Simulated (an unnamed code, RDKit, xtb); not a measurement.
# C2H7NO2Si2: which of the isomers drawn lies lowest?, part 2 of 2

A sample of isomers of C2H7NO2Si2 is drawn. Aim: find which of them has the lowest free energy at 298.15 K, then its properties. The sample is small against all isomers, and the most stable one of this formula need not be in it.

xtb, the unnamed code and PySCF; isolated molecules.

## Step 7: Are they minima? Harmonic frequencies

The lowest few in one piece go on as finalists. In this search the thermal terms come from GFN2-xTB at its own nearest minimum. The first, c091a:

start.xyz

```xyz
14
c091a
C      3.076346     2.242849    -0.836186
C      1.273052     1.633958     1.816288
N      0.596018     1.406867     0.641711
O      3.488047     1.129007    -1.067790
O      2.143968     2.480625     1.907434
Si     1.176245     2.511942    -0.646972
Si    -0.629206     0.137399     0.427687
H      3.787631     3.104595    -0.708771
H      0.800624     3.920711    -0.359902
H      0.489965     2.029116    -1.877425
H     -1.906078     0.748580    -0.029790
H     -0.807330    -0.504002     1.758407
H     -0.172585    -0.858513    -0.576543
H      0.974551     0.994728     2.677523
```

Started as:

```bash
$ xtb start.xyz --gfn 2 --ohess tight
```

The log of the run, cut to the lines that bear on the results:

```text
* xtb version 6.7.1
[...]
          :  # basis functions                  47          :
[...]
          :  # electrons                        40          :
[...]
          :  Hamiltonian                  GFN2-xTB          :
[...]
          :  net charge                          0          :
          :  unpaired electrons                  0          :
[...]
   *** convergence criteria satisfied after 13 iterations ***
[...]
   *** GEOMETRY OPTIMIZATION CONVERGED AFTER 15 ITERATIONS ***
[...]
   *** convergence criteria satisfied after 3 iterations ***
[...]
         ::                     SUMMARY                     ::
         :::::::::::::::::::::::::::::::::::::::::::::::::::::
         :: total energy             -22.382119320955 Eh    ::
         :: gradient norm              0.000236508421 Eh/a0 ::
         :: HOMO-LUMO gap              2.668390354468 eV    ::
         ::.................................................::
         :: SCC energy               -22.593431694381 Eh    ::
         :: -> isotropic ES            0.084769751644 Eh    ::
         :: -> anisotropic ES         -0.000804552690 Eh    ::
         :: -> anisotropic XC         -0.000289195241 Eh    ::
         :: -> dispersion             -0.011780678444 Eh    ::
         :: repulsion energy           0.211312373426 Eh    ::
         :: add. restraining           0.000000000000 Eh    ::
         :: total charge              -0.000000000000 e     ::
         :::::::::::::::::::::::::::::::::::::::::::::::::::::
[...]
        20        2.0000           -0.3752195             -10.2102 (HOMO)
        21                         -0.2771578              -7.5418 (LUMO)
[...]
molecular dipole:
                 x           y           z       tot (Debye)
 q only:       -1.796      -0.048      -0.682
   full:       -1.490      -0.073      -0.204       3.827
molecular quadrupole (traceless):
[...]
          | TOTAL ENERGY              -22.382119320960 Eh   |
          | TOTAL ENTHALPY            -22.287178729057 Eh   |
          | TOTAL FREE ENERGY         -22.334006140701 Eh   |
          | GRADIENT NORM               0.000236374765 Eh/α |
[...]
```

## Step 8: Thermal terms of the finalists

As xtb prints them, at 298.15 K, with its own treatment of low modes:

| label | SMILES | spin | lowest mode (cm⁻¹) | zero-point (kcal/mol) | G − E (kcal/mol) |
| --- | --- | --- | --- | --- | --- |
| c091a | O=C[SiH2]N([SiH3])C=O | singlet | 47 | 52.5 | 30.2 |
| c887d | O=C[SiH2]N[SiH2]C=O | singlet | 72 | 53.2 | 31.0 |
| c186c | O=C[SiH](C=O)N[SiH3] | singlet | 23 | 52.2 | 28.5 |

## Step 9: The final energy

Each finalist gets a single point at CCSD(T)/def2-SVP + MP2/def2-TZVPP - MP2/def2-SVP.

c091a, CCSD(T)/def2-SVP:

input.yaml

```yaml
crystal:
  periodic: [false, false, false]
  atoms:
    - symbol: C
      position_ang: [3.076346, 2.242849, -0.836186]
    - symbol: C
      position_ang: [1.273052, 1.633958, 1.816288]
    - symbol: N
      position_ang: [0.596018, 1.406867, 0.641711]
    - symbol: O
      position_ang: [3.488047, 1.129007, -1.067790]
    - symbol: O
      position_ang: [2.143968, 2.480625, 1.907434]
    - symbol: Si
      position_ang: [1.176245, 2.511942, -0.646972]
    - symbol: Si
      position_ang: [-0.629206, 0.137399, 0.427687]
    - symbol: H
      position_ang: [3.787631, 3.104595, -0.708771]
    - symbol: H
      position_ang: [0.800624, 3.920711, -0.359902]
    - symbol: H
      position_ang: [0.489965, 2.029116, -1.877425]
    - symbol: H
      position_ang: [-1.906078, 0.748580, -0.029790]
    - symbol: H
      position_ang: [-0.807330, -0.504002, 1.758407]
    - symbol: H
      position_ang: [-0.172585, -0.858513, -0.576543]
    - symbol: H
      position_ang: [0.974551, 0.994728, 2.677523]
basis:
  gaussian:
    orbitals: def2-SVP
correlation:
  method: ccsd_t
  frozen_orbitals: {C: 1, O: 1, Si: 5, "N": 1, H: 0}
```

Started as:

```bash
$ dft run input.yaml --threads 2 --pin off --max-ram 5220MiB --events-out events.jsonl --progress --plain --runs-dir runs
```

The log of the run, cut to the lines that bear on the results:

```text
Warning: RAYON_NUM_THREADS=2 ignored (pool sized by the plan → 2); use --threads N
Functional definition: HF
  name "HF"
[...]
1382 factors; integrals over basis functions are off by at most 1.2e-3 eV
[...]
mean field -23442.02763591 eV, -861.4786260426 hartree, gradient 2.2e-6 eV, S^2 0.000000; 0 other end points of the search recorded, 0 dependent functions left out
15 core orbitals not correlated: weight in the atoms' cores, before any rotation towards them, 1.000 or more for the frozen orbitals, at most 0.000 for the correlated occupied ones
reference -23442.02763591 eV, -861.4786260426 hartree; 20, 20 occupied and 106, 106 virtual orbitals, 1382 factors
second order -26.59923246 eV of doubles, -0.00000000 eV of singles
cycle   1  -27.06202895 eV  change   -4.6e-1 eV  update   1.5e-1
[...]
cycle  10  -28.19328453 eV  change   -2.1e-5 eV  update   3.8e-5
perturbative correction -0.94148338 eV, -0.0345988762 hartree
Total energy: -23471.16240382 eV, -862.5493090152 hartree
```

It took 23 s on 2 threads of Intel Xeon 6975P-C (Granite Rapids), shared host; peak memory 1.1 GiB.

## Step 10: c091a at MP2/def2-TZVPP

input.yaml

```yaml
crystal:
  periodic: [false, false, false]
  atoms:
    - {symbol: C, position_ang: [3.076346, 2.242849, -0.836186]}
    - {symbol: C, position_ang: [1.273052, 1.633958, 1.816288]}
    - {symbol: N, position_ang: [0.596018, 1.406867, 0.641711]}
    - {symbol: O, position_ang: [3.488047, 1.129007, -1.067790]}
    - {symbol: O, position_ang: [2.143968, 2.480625, 1.907434]}
    - {symbol: Si, position_ang: [1.176245, 2.511942, -0.646972]}
    - {symbol: Si, position_ang: [-0.629206, 0.137399, 0.427687]}
    - {symbol: H, position_ang: [3.787631, 3.104595, -0.708771]}
    - {symbol: H, position_ang: [0.800624, 3.920711, -0.359902]}
    - {symbol: H, position_ang: [0.489965, 2.029116, -1.877425]}
    - {symbol: H, position_ang: [-1.906078, 0.748580, -0.029790]}
    - {symbol: H, position_ang: [-0.807330, -0.504002, 1.758407]}
    - {symbol: H, position_ang: [-0.172585, -0.858513, -0.576543]}
    - {symbol: H, position_ang: [0.974551, 0.994728, 2.677523]}
basis:
  gaussian: {orbitals: def2-TZVPP}
correlation: {method: mp2, frozen_orbitals: {C: 1, O: 1, Si: 5, "N": 1, H: 0}}
```

Started as:

```bash
$ dft run input.yaml --threads 2 --pin off --max-ram 5220MiB --events-out events.jsonl --progress --plain --runs-dir runs
```

The log of the run:

```text
Warning: RAYON_NUM_THREADS=2 ignored (pool sized by the plan → 2); use --threads N
[... 2 set-up lines as earlier in the session ...]
  exchange = exact_x
  correlation = 0
2013 factors; integrals over basis functions are off by at most 1.3e-3 eV
mean field evaluation 1: about -23450.0795 eV, gradient 5.2e1 eV
mean field evaluation 2: about -23450.5110 eV, gradient 5.3e1 eV
mean field evaluation 4: about -23456.7154 eV, gradient 5.7e0 eV
mean field evaluation 8: about -23456.8610 eV, gradient 6.5e-1 eV
mean field evaluation 16: about -23456.8646 eV, gradient 1.3e-6 eV
mean field -23456.86458191 eV, -862.0238737513 hartree, gradient 1.3e-6 eV, S^2 0.000000; 0 other end points of the search recorded, 0 dependent functions left out
15 core orbitals not correlated: weight in the atoms' cores, before any rotation towards them, 1.000 or more for the frozen orbitals, at most 0.000 for the correlated occupied ones
reference -23456.86458191 eV, -862.0238737513 hartree; 20, 20 occupied and 302, 302 virtual orbitals, 2013 factors
second order -33.21933629 eV of doubles, -0.00000000 eV of singles
Total energy: -23490.08391820 eV, -863.2446618431 hartree
```

Wall time 14 s (2 threads of Intel Xeon 6975P-C (Granite Rapids), shared host); peak memory 1.2 GiB.

## Step 11: c887d at CCSD(T)/def2-SVP

input.yaml

```yaml
crystal:
  periodic: [false, false, false]
  atoms:
    - symbol: C
      position_ang: [-0.544344, 2.458735, -0.576965]
    - symbol: C
      position_ang: [-2.854241, -2.208257, -0.495405]
    - symbol: N
      position_ang: [-2.641434, 0.622879, -0.666241]
    - symbol: O
      position_ang: [-1.455651, 3.249510, -0.723972]
    - symbol: O
      position_ang: [-1.646389, -2.135441, -0.379530]
    - symbol: Si
      position_ang: [-0.907195, 0.551707, -0.485124]
    - symbol: Si
      position_ang: [-3.870681, -0.581753, -0.705891]
    - symbol: H
      position_ang: [0.509508, 2.850684, -0.495451]
    - symbol: H
      position_ang: [-0.142455, -0.079822, -1.594702]
    - symbol: H
      position_ang: [-0.389262, 0.083493, 0.829167]
    - symbol: H
      position_ang: [-2.912403, 1.607553, -0.761328]
    - symbol: H
      position_ang: [-4.870518, -0.498599, 0.401739]
    - symbol: H
      position_ang: [-4.634908, -0.659511, -1.987762]
    - symbol: H
      position_ang: [-3.344780, -3.219327, -0.476596]
basis:
  gaussian:
    orbitals: def2-SVP
correlation:
  method: ccsd_t
  frozen_orbitals: {C: 1, O: 1, Si: 5, "N": 1, H: 0}
```

Started as:

```bash
$ dft run input.yaml --threads 2 --pin off --max-ram 5220MiB --events-out events.jsonl --progress --plain --runs-dir runs
```

The log of the run, cut to the lines that bear on the results:

```text
Warning: RAYON_NUM_THREADS=2 ignored (pool sized by the plan → 2); use --threads N
[... 2 set-up lines as earlier in the session ...]
[...]
1383 factors; integrals over basis functions are off by at most 1.4e-3 eV
[...]
mean field -23441.45815285 eV, -861.4576979262 hartree, gradient 1.9e-6 eV, S^2 0.000000; 0 other end points of the search recorded, 0 dependent functions left out
15 core orbitals not correlated: weight in the atoms' cores, before any rotation towards them, 1.000 or more for the frozen orbitals, at most 0.000 for the correlated occupied ones
reference -23441.45815285 eV, -861.4576979262 hartree; 20, 20 occupied and 106, 106 virtual orbitals, 1383 factors
second order -26.54801980 eV of doubles, -0.00000000 eV of singles
cycle   1  -27.11112616 eV  change   -5.6e-1 eV  update   1.5e-1
[...]
cycle   9  -28.20606606 eV  change   -1.9e-5 eV  update   4.6e-5
perturbative correction -0.91271802 eV, -0.0335417685 hartree
Total energy: -23470.57693693 eV, -862.5277935036 hartree
```

Run time: 23 s. Hardware: 2 threads of Intel Xeon 6975P-C (Granite Rapids), shared host; peak memory 1.1 GiB.

## Step 12: Putting it together

Energies in kcal/mol from c091a; G adds the thermal terms to the CCSD(T)/def2-SVP + MP2/def2-TZVPP - MP2/def2-SVP energy. The columns left of the relaxed level are at the tight-binding geometries.

| label | SMILES | spin | GFN2-xTB | HF/STO-3G | r2SCAN-D4/def2-SVP | B3LYP-D3(BJ)/def2-SVP | HF/def2-SVP | MP2/def2-SVP | CCSD(T)/def2-SVP + MP2/def2-TZVPP - MP2/def2-SVP | G | share at equilibrium | T1 |
| --- | --- | --- | --- | --- | --- | --- | --- | --- | --- | --- | --- | --- |
| c091a | O=C[SiH2]N([SiH3])C=O | singlet | 0.0 | 0.0 | 0.0 | 0.0 | 0.0 | 0.0 | 0.0 | 0.0 | 100.0 % | 0.017 |
| c887d | O=C[SiH2]N[SiH2]C=O | singlet | 32.7 | 8.5 | 13.4 | 12.9 | 13.1 | 14.3 | 10.2 | 11.0 | < 0.1 % | 0.016 |
| c186c | O=C[SiH](C=O)N[SiH3] | singlet | 37.8 | 5.6 | 15.7 | 16.0 | 15.4 | 17.2 | 12.8 | 11.1 | < 0.1 % | 0.016 |

Lowest found: c091a, `O=C[SiH2]N([SiH3])C=O`, a singlet. Bond lengths: C2–N3 1.375 Å, C1–O4 1.210 Å, C2–O5 1.218 Å, C1–Si6 1.928 Å, N3–Si6 1.794 Å, N3–Si7 1.777 Å, C1–H8 1.125 Å, Si6–H9 1.486 Å, Si6–H10 1.489 Å, Si7–H11 1.488 Å, Si7–H12 1.488 Å, Si7–H13 1.486 Å, C2–H14 1.113 Å. Some angles: C2–N3–Si6 110.7°, C2–N3–Si7 124.1°, Si6–N3–Si7 125.2°, N3–C2–O5 122.1°, O4–C1–Si6 118.9°, C1–Si6–N3 107.7°, N3–C2–H14 115.7°, O5–C2–H14 122.2°, O4–C1–H8 120.8°, Si6–C1–H8 120.3°.

```xyz
14

C     3.0763    2.2428   -0.8362
C     1.2731    1.6340    1.8163
N     0.5960    1.4069    0.6417
O     3.4880    1.1290   -1.0678
O     2.1440    2.4806    1.9074
Si    1.1762    2.5119   -0.6470
Si   -0.6292    0.1374    0.4277
H     3.7876    3.1046   -0.7088
H     0.8006    3.9207   -0.3599
H     0.4900    2.0291   -1.8774
H    -1.9061    0.7486   -0.0298
H    -0.8073   -0.5040    1.7584
H    -0.1726   -0.8585   -0.5765
H     0.9746    0.9947    2.6775
```

## Step 13: Results

This closing draws on all 2 parts.

| quantity | value |
| --- | --- |
| lowest structure found | O=C[SiH2]N([SiH3])C=O, singlet |
| next finalist | O=C[SiH2]N[SiH2]C=O, singlet, 11.0 kcal/mol higher in G |
| share at equilibrium, among the finalists | 100.0 % |
| funnel | 11 starts, 8 minima at GFN2-xTB, 8 screening runs, 3 relaxed, 3 ranked |

In words: The lowest structure found is `O=C[SiH2]N([SiH3])C=O`. The margin of 11.0 kcal/mol over the next finalist is beyond the usual error of the last level; it says nothing of structures that weren't ranked. GFN2-xTB, HF/STO-3G, r2SCAN-D4/def2-SVP, B3LYP-D3(BJ)/def2-SVP, HF/def2-SVP and MP2/def2-SVP already put its bonding pattern lowest among the structures in one piece. 2 minima inside the window were never screened. Lowest found is not proven lowest: the search is finite, and each finalist counts with one conformer. Only 3 drawn patterns were tried, so whole families of isomers are missing, and the result ranks this sample alone.
